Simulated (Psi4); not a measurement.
# B3LYP/6-31G(d) (spherical functions) run of CH2BrCl (bromochloromethane)

What is the vertical ionisation energy of CH2BrCl (bromochloromethane) at B3LYP/6-31G* (spherical functions)? 

The results are computed with Psi4 1.11.

3 further runs of the same task are left out: 3 that didn't finish.

## Step 1: The structure to begin with

The species is CH2BrCl (5 atoms), meant as a singlet with charge 0. As SMILES, `ClCBr`. The coordinates come from a PBE0-D4/def2-TZVP relaxation.

Bond lengths: Cl1–C2 1.755 Å, C2–Br3 1.930 Å, C2–H4 1.085 Å, C2–H5 1.085 Å. Angles: Cl1–C2–Br3 113.3°, Cl1–C2–H4 108.8°, Cl1–C2–H5 108.8°, Br3–C2–H4 107.1°, Br3–C2–H5 107.1°, H4–C2–H5 111.8°.

## Step 2: Energy and gradient at B3LYP/6-31G(d) (spherical functions)

The input, calc.py:

```python
import psi4

psi4.set_memory('1600 MB')
psi4.set_num_threads(1)
psi4.core.set_output_file('psi4.out', False)

mol = psi4.geometry("""
Cl    -1.615160     0.158590     0.518920
C      0.000480     0.049280    -0.158560
Br     1.312450    -0.602100     1.097990
H      0.318120     1.039590    -0.466820
H     -0.015900    -0.645360    -0.991530
symmetry c1
no_reorient
no_com
""")

psi4.set_options({
    'basis': '6-31G*',
    'puream': True,
    'e_convergence': 1e-09,
    'd_convergence': 1e-08,
    'scf_type': 'pk',
    'dft_radial_points': 99,
    'dft_spherical_points': 590,
})

result, w = psi4.gradient("b3lyp", molecule=mol, return_wfn=True)
psi4.oeprop(w, "MULLIKEN_CHARGES", "LOWDIN_CHARGES", "DIPOLE")
print('gradient / Eh bohr^-1')
print(result.np.round(6))
print(f'energy = {w.energy():.10f} Eh')
```

The run is started by

```sh
$ python calc.py
```

psi4.out:

```text
gradient() will perform analytic gradient computation.

   => Loading Basis Set <=

    Name: 6-31G*
    Role: ORBITAL
    Keyword: BASIS

         ---------------------------------------------------------
                                   SCF
                              RKS Reference
                        1 Threads,   1525 MiB Core
         ---------------------------------------------------------

  ==> Geometry <==

    Molecular point group: c1
    Full point group: C1

    Geometry (in Angstrom), charge = 0, multiplicity = 1:

       Center              X                  Y                   Z               Mass
    ------------   -----------------  -----------------  -----------------  -----------------
         CL          -1.615160000000     0.158590000000     0.518920000000    34.968852682000
         C            0.000480000000     0.049280000000    -0.158560000000    12.000000000000
         BR           1.312450000000    -0.602100000000     1.097990000000    78.918337600000
         H            0.318120000000     1.039590000000    -0.466820000000     1.007825032230
         H           -0.015900000000    -0.645360000000    -0.991530000000     1.007825032230

  Running in c1 symmetry.

  Rotational constants: A =      0.25398  B =      0.05626  C =      0.04647 [cm^-1]
  Rotational constants: A =   7614.23976  B =   1686.75059  C =   1393.23194 [MHz]
  Nuclear repulsion =  219.356437009983296

  Charge       = 0
  Multiplicity = 1
  Electrons    = 60
  Nalpha       = 30
  Nbeta        = 30

  ==> Algorithm <==

  SCF Algorithm Type is PK.
  DIIS enabled.
  MOM disabled.
  Fractional occupation disabled.
  Guess Type is SAD.
  Energy threshold   = 1.00e-09
  Density threshold  = 1.00e-08
  Integral threshold = 1.00e-12

  ==> Primary Basis <==

  Basis Set: 6-31G*
    Blend: 6-31G*
    Number of shells: 30
    Number of basis functions: 68
    Number of Cartesian functions: 73
    Spherical Harmonics?: true
    Max angular momentum: 2

  ==> DFT Potential <==

   => LibXC <=

    Version 7.1.2

   => Composite Functional: B3LYP <=

    B3LYP Hyb-GGA Exchange-Correlation Functional

    Deriv               =              1
    GGA                 =           TRUE
    Meta                =          FALSE

    Exchange Hybrid     =           TRUE
    MP2 Hybrid          =          FALSE

   => Exchange Functionals <=

    0.0800   Slater exchange
    0.7200         Becke 88

   => Exact (HF) Exchange <=

    0.2000               HF

   => Correlation Functionals <=

    0.1900   Vosko, Wilk & Nusair (VWN5_RPA)
    0.8100   Lee, Yang & Parr

   => LibXC Density Thresholds  <==

    XC_HYB_GGA_XC_B3LYP:  1.00E-15

   => Molecular Quadrature <=

    Radial Scheme          =       TREUTLER
    Pruning Scheme         =           NONE
    Nuclear Scheme         =       TREUTLER

    Blocking Scheme        =         OCTREE
    BS radius alpha        =              1
    Pruning alpha          =              1
    Radial Points          =             99
    Spherical Points       =            590
    Total Points           =         272758
    Total Blocks           =           2024
    Max Points             =            256
    Max Functions          =             66
    Weights Tolerance      =       1.00E-15

  ==> Integral Setup <==

  Using in-core PK algorithm.
   Calculation information:
      Number of atoms:                   5
      Number of AO shells:              30
      Number of primitives:             93
      Number of atomic orbitals:        73
      Number of basis functions:        68

      Integral cutoff                 1.00e-12
      Number of threads:                 1

  Performing in-core PK
  Using 5506062 doubles for integral storage.
  We computed 95823 shell quartets total.
  Whereas there are 108345 unique shell quartets.

  ==> DiskJK: Disk-Based J/K Matrices <==

    J tasked:                  Yes
    K tasked:                  Yes
    wK tasked:                  No
    Memory [MiB]:              751
    Schwarz Cutoff:          1E-12

  Cached 100.0% of DFT collocation blocks in 0.384 [GiB].

  Minimum eigenvalue in the overlap matrix is 1.7901613612E-02.
  Reciprocal condition number of the overlap matrix is 4.0335571857E-03.
    Using symmetric orthogonalization.

  ==> Pre-Iterations <==

  SCF Guess: Superposition of Atomic Densities via on-the-fly atomic UHF (no occupation information).

   -------------------------
    Irrep   Nso     Nmo
   -------------------------
     A         68      68
   -------------------------
    Total      68      68
   -------------------------

  ==> Iterations <==

                        Total Energy        Delta E     RMS |[F,P]|

   @RKS iter SAD: -3071.74397140516703   -3.07174e+03   0.00000e+00
   @RKS iter   1: -3073.06506927223654   -1.32110e+00   2.13229e-02 ADIIS/DIIS
   @RKS iter   2: -3073.11572276530114   -5.06535e-02   1.89074e-02 ADIIS/DIIS
   @RKS iter   3: -3073.36534146694521   -2.49619e-01   1.12637e-03 ADIIS/DIIS
   @RKS iter   4: -3073.36826206824026   -2.92060e-03   4.61154e-04 ADIIS/DIIS
   @RKS iter   5: -3073.36873503686729   -4.72969e-04   1.66739e-04 ADIIS/DIIS
   @RKS iter   6: -3073.36880315156941   -6.81147e-05   2.58173e-05 DIIS
   @RKS iter   7: -3073.36880498679284   -1.83522e-06   2.48993e-06 DIIS
   @RKS iter   8: -3073.36880500280358   -1.60107e-08   6.20685e-07 DIIS
   @RKS iter   9: -3073.36880500386997   -1.06638e-09   1.16207e-07 DIIS
   @RKS iter  10: -3073.36880500390953   -3.95630e-11   1.70502e-08 DIIS
   @RKS iter  11: -3073.36880500390998   -4.54747e-13   3.70238e-09 DIIS
  Energy and wave function converged.

  ==> Post-Iterations <==

   Electrons on quadrature grid:
      Ntotal   =   59.9999997495 ; deviation = -2.505e-07

    Orbital Energies [Eh]
    ---------------------

    Doubly Occupied:

       1A   -482.826533     2A   -101.539901     3A    -62.522214
       4A    -56.341719     5A    -56.337836     6A    -56.337716
       7A    -10.298113     8A     -9.473043     9A     -8.719182
      10A     -7.236551    11A     -7.226218    12A     -7.225752
      13A     -6.549731    14A     -6.536126    15A     -6.535701
      16A     -2.643583    17A     -2.639796    18A     -2.639462
      19A     -2.628704    20A     -2.628703    21A     -0.896684
      22A     -0.800031    23A     -0.666770    24A     -0.500297
      25A     -0.460972    26A     -0.433987    27A     -0.323748
      28A     -0.322523    29A     -0.295305    30A     -0.293423

    Virtual:

      31A     -0.029298    32A      0.029561    33A      0.091338
      34A      0.115120    35A      0.250876    36A      0.312851
      37A      0.320881    38A      0.328108    39A      0.401039
      40A      0.407130    41A      0.441083    42A      0.460967
      43A      0.473107    44A      0.485323    45A      0.577381
      46A      0.597952    47A      0.638157    48A      0.667464
      49A      0.736534    50A      0.791829    51A      0.813844
      52A      0.853062    53A      0.872428    54A      0.920265
      55A      0.925587    56A      1.041037    57A      1.061999
      58A      1.279725    59A      1.683672    60A      1.717346
      61A      2.048476    62A      2.144705    63A      2.194421
      64A      4.704710    65A      4.707051    66A      4.762897
      67A      4.770311    68A      4.940007

    Final Occupation by Irrep:
              A
    DOCC [    30 ]
    NA   [    30 ]
    NB   [    30 ]

  @RKS Final Energy: -3073.36880500390998

   => Energetics <=

    Nuclear Repulsion Energy =            219.3564370099832956
    One-Electron Energy =               -4706.4279460715206369
    Two-Electron Energy =                1514.8868317057476816
    DFT Exchange-Correlation Energy =    -101.1841276481199401
    Empirical Dispersion Energy =           0.0000000000000000
    VV10 Nonlocal Energy =                  0.0000000000000000
    Total Energy =                      -3073.3688050039099835

Computation Completed

Properties will be evaluated at   0.000000,   0.000000,   0.000000 [a0]

Properties computed using the SCF density matrix

 Multipole Moments:

 ------------------------------------------------------------------------------------
     Multipole            Electronic (a.u.)      Nuclear  (a.u.)        Total (a.u.)
 ------------------------------------------------------------------------------------

 L = 1.  Multiply by 2.5417464519 to convert [e a0] to [Debye]
 Dipole X            :        -35.3634517           35.4949715            0.1315198
 Dipole Y            :         33.5993523          -33.4246442            0.1747081
 Dipole Z            :        -85.3830554           84.7383052           -0.6447502
 Magnitude           :                                                    0.6808254

 ------------------------------------------------------------------------------------

	total time  =          6 seconds =       0.10 minutes

         ------------------------------------------------------------
                                   SCF GRAD
         ------------------------------------------------------------

  ==> Geometry <==

    Molecular point group: c1
    Full point group: C1

    Geometry (in Angstrom), charge = 0, multiplicity = 1:

       Center              X                  Y                   Z               Mass
    ------------   -----------------  -----------------  -----------------  -----------------
         CL          -1.615160000000     0.158590000000     0.518920000000    34.968852682000
         C            0.000480000000     0.049280000000    -0.158560000000    12.000000000000
         BR           1.312450000000    -0.602100000000     1.097990000000    78.918337600000
         H            0.318120000000     1.039590000000    -0.466820000000     1.007825032230
         H           -0.015900000000    -0.645360000000    -0.991530000000     1.007825032230

  Nuclear repulsion =  219.356437009983296

  ==> Basis Set <==

  Basis Set: 6-31G*
    Blend: 6-31G*
    Number of shells: 30
    Number of basis functions: 68
    Number of Cartesian functions: 73
    Spherical Harmonics?: true
    Max angular momentum: 2

  ==> DirectJKGrad: Integral-Direct SCF Gradients <==

    Gradient:                    1
    J tasked:                  Yes
    K tasked:                  Yes
    wK tasked:                  No
    Integrals threads:           1
    Schwarz Cutoff:          1E-12

  ==> DFT Potential <==

   => LibXC <=

    Version 7.1.2

   => Composite Functional: B3LYP <=

    B3LYP Hyb-GGA Exchange-Correlation Functional

    Deriv               =              1
    GGA                 =           TRUE
    Meta                =          FALSE

    Exchange Hybrid     =           TRUE
    MP2 Hybrid          =          FALSE

   => Exchange Functionals <=

    0.0800   Slater exchange
    0.7200         Becke 88

   => Exact (HF) Exchange <=

    0.2000               HF

   => Correlation Functionals <=

    0.1900   Vosko, Wilk & Nusair (VWN5_RPA)
    0.8100   Lee, Yang & Parr

   => LibXC Density Thresholds  <==

    XC_HYB_GGA_XC_B3LYP:  1.00E-15

   => Molecular Quadrature <=

    Radial Scheme          =       TREUTLER
    Pruning Scheme         =           NONE
    Nuclear Scheme         =       TREUTLER

    Blocking Scheme        =         OCTREE
    BS radius alpha        =              1
    Pruning alpha          =              1
    Radial Points          =             99
    Spherical Points       =            590
    Total Points           =         272758
    Total Blocks           =           2024
    Max Points             =            256
    Max Functions          =             66
    Weights Tolerance      =       1.00E-15

  -Total Gradient:
     Atom            X                  Y                   Z
    ------   -----------------  -----------------  -----------------
       1        0.012946113877    -0.001251871931    -0.004220642497
       2       -0.002593483264    -0.001992582827     0.008046873611
       3       -0.009380671445     0.004194865610    -0.007498597911
       4       -0.000631922915    -0.001231447438     0.001598497384
       5       -0.000332065697     0.000280844622     0.002069411244

	total time  =          4 seconds =       0.07 minutes

Properties will be evaluated at   0.000000,   0.000000,   0.000000 [a0]
OEProp: No title given, name of density matrix used for the following properties is 'SCF density'

 Multipole Moments:

 ------------------------------------------------------------------------------------
     Multipole            Electronic (a.u.)      Nuclear  (a.u.)        Total (a.u.)
 ------------------------------------------------------------------------------------

 L = 1.  Multiply by 2.5417464519 to convert [e a0] to [Debye]
 Dipole X            :        -35.3634517           35.4949715            0.1315198
 Dipole Y            :         33.5993523          -33.4246442            0.1747081
 Dipole Z            :        -85.3830554           84.7383052           -0.6447502
 Magnitude           :                                                    0.6808254

 ------------------------------------------------------------------------------------
  Mulliken Charges: (a.u.)
   Center  Symbol    Alpha    Beta     Spin     Total
       1    CL     8.50334  8.50334  0.00000 -0.00668
       2     C     3.21521  3.21521  0.00000 -0.43043
       3    BR    17.51928 17.51928  0.00000 -0.03856
       4     H     0.38108  0.38108  0.00000  0.23784
       5     H     0.38108  0.38108  0.00000  0.23784

   Total alpha = 30.00000, Total beta = 30.00000, Total charge = -0.00000

  Lowdin Charges: (a.u.)
   Center  Symbol    Alpha    Beta     Spin     Total
       1    CL     8.49050  8.49050  0.00000  0.01900
       2     C     3.16895  3.16895  0.00000 -0.33789
       3    BR    17.50337 17.50337  0.00000 -0.00674
       4     H     0.41859  0.41859  0.00000  0.16282
       5     H     0.41859  0.41859  0.00000  0.16282

  Total alpha = 30.00000, Total beta = 30.00000, Total charge = -0.00000
```

The script printed:

```text
gradient / Eh bohr^-1
[[ 0.012946 -0.001252 -0.004221]
 [-0.002593 -0.001993  0.008047]
 [-0.009381  0.004195 -0.007499]
 [-0.000632 -0.001231  0.001598]
 [-0.000332  0.000281  0.002069]]
energy = -3073.3688050039 Eh
```

Wall time 11 s (1 thread of Intel Xeon Platinum 8488C (Sapphire Rapids), shared host); peak memory 0.67 GiB.

(Continued in part 2 of 2.)
